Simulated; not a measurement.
# C2H7AsSi: the cost of one run

All numbers are computed with an electronic-structure code, driven from Python. Level of theory: CAM-B3LYP/def2-SVPD.

## 1. Starting point

Bond lengths: C1–Si2 1.808 Å, Si2–C3 1.839 Å, C1–As4 2.030 Å, C3–As4 1.939 Å, C1–H5 1.124 Å, C1–H6 1.179 Å, Si2–H7 1.468 Å, Si2–H8 1.453 Å, C3–H9 1.118 Å, C3–H10 1.145 Å, As4–H11 1.533 Å. Angles (14 of 21 angles, heavy atoms first): C1–Si2–C3 84.2°, Si2–C1–As4 98.8°, Si2–C3–As4 101.0°, C1–As4–C3 76.0°, C1–Si2–H7 111.8°, C1–Si2–H8 114.2°, C3–Si2–H7 111.4°, C3–Si2–H8 110.9°, Si2–C1–H5 115.7°, Si2–C1–H6 111.6°, As4–C1–H5 112.4°, As4–C1–H6 109.2°, Si2–C3–H9 112.9°, Si2–C3–H10 111.4°.

The script holds or builds the structure itself.

## 2. The code

The input, c2h7assi_tae.py:

```python
"""Energy to split C2H7AsSi into its atoms."""

from collections import Counter

import dft as az


def energy_of(molecule, charge=0, unpaired=0):
    calc = (
        molecule.calculation()
        .basis(gaussian="def2-SVPD")
        .functional("cam_b3lyp")
    )
    if charge:
        calc = calc.charge(charge)
    if unpaired:
        calc = calc.spin("collinear", total=unpaired)
    return calc.run(threads=1).report["free_energy_ev"]

GEOMETRY = """
C    -1.07290    0.20410   -0.60060
Si   -0.39280   -0.68980    0.81580
C     1.12510    0.28800    0.46490
As    0.56980    1.28640   -1.10240
H    -1.44000   -0.43410   -1.44940
H    -1.93580    0.93810   -0.27560
H    -0.19400   -2.11360    0.51800
H    -0.97080   -0.30870    2.09320
H     2.01880   -0.35330    0.26540
H     1.38910    0.97810    1.33980
H     0.96890    0.14790   -2.04840
"""


def main() -> None:
    geometry = az.Crystal.molecule()
    for line in GEOMETRY.strip().splitlines():
        symbol, *xyz = line.split()
        geometry = geometry.atom(symbol, [float(v) for v in xyz])

    # Hund ground states
    unpaired = {"C": 2, "Si": 2, "As": 3, "H": 1}
    counts = Counter(site.symbol for site in geometry.cartesian_sites)
    atom_energy = {s: energy_of(az.Crystal.molecule().atom(s, (0, 0, 0)), 0, unpaired[s]) for s in counts}
    whole = energy_of(geometry, 0, 0)
    for s, e in atom_energy.items():
        print(f"{s:2s} x{counts[s]}  {e:14.5f} eV")
    print(f"C2H7AsSi: {whole:.5f} eV")
    split = sum(counts[s] * e for s, e in atom_energy.items()) - whole
    print(f"atomisation energy (no zero-point term): {split:.3f} eV, {split / sum(counts.values()):.3f} eV an atom")


if __name__ == "__main__":
    main()
```

## 3. What the engine is handed

The package turns the script's settings into the engine's input (first run):

```yaml
crystal:
  periodic: [false, false, false]
  atoms:
    - { symbol: C, position_ang: [0.0, 0.0, 0.0] }
basis:
  gaussian:
    orbitals: def2-SVPD
hamiltonian:
  xc: cam_b3lyp
magnetization:
  spin_polarized: true
  initial_magnetization: 2.0
```

## 4. Launch

The run is started by

```console
$ python c2h7assi_tae.py
```

**Question.** How long does this script take on 1 thread of Arm Neoverse V1, shared host, and how much memory does it need?

About 10 s, with a peak of 0.49 GiB.
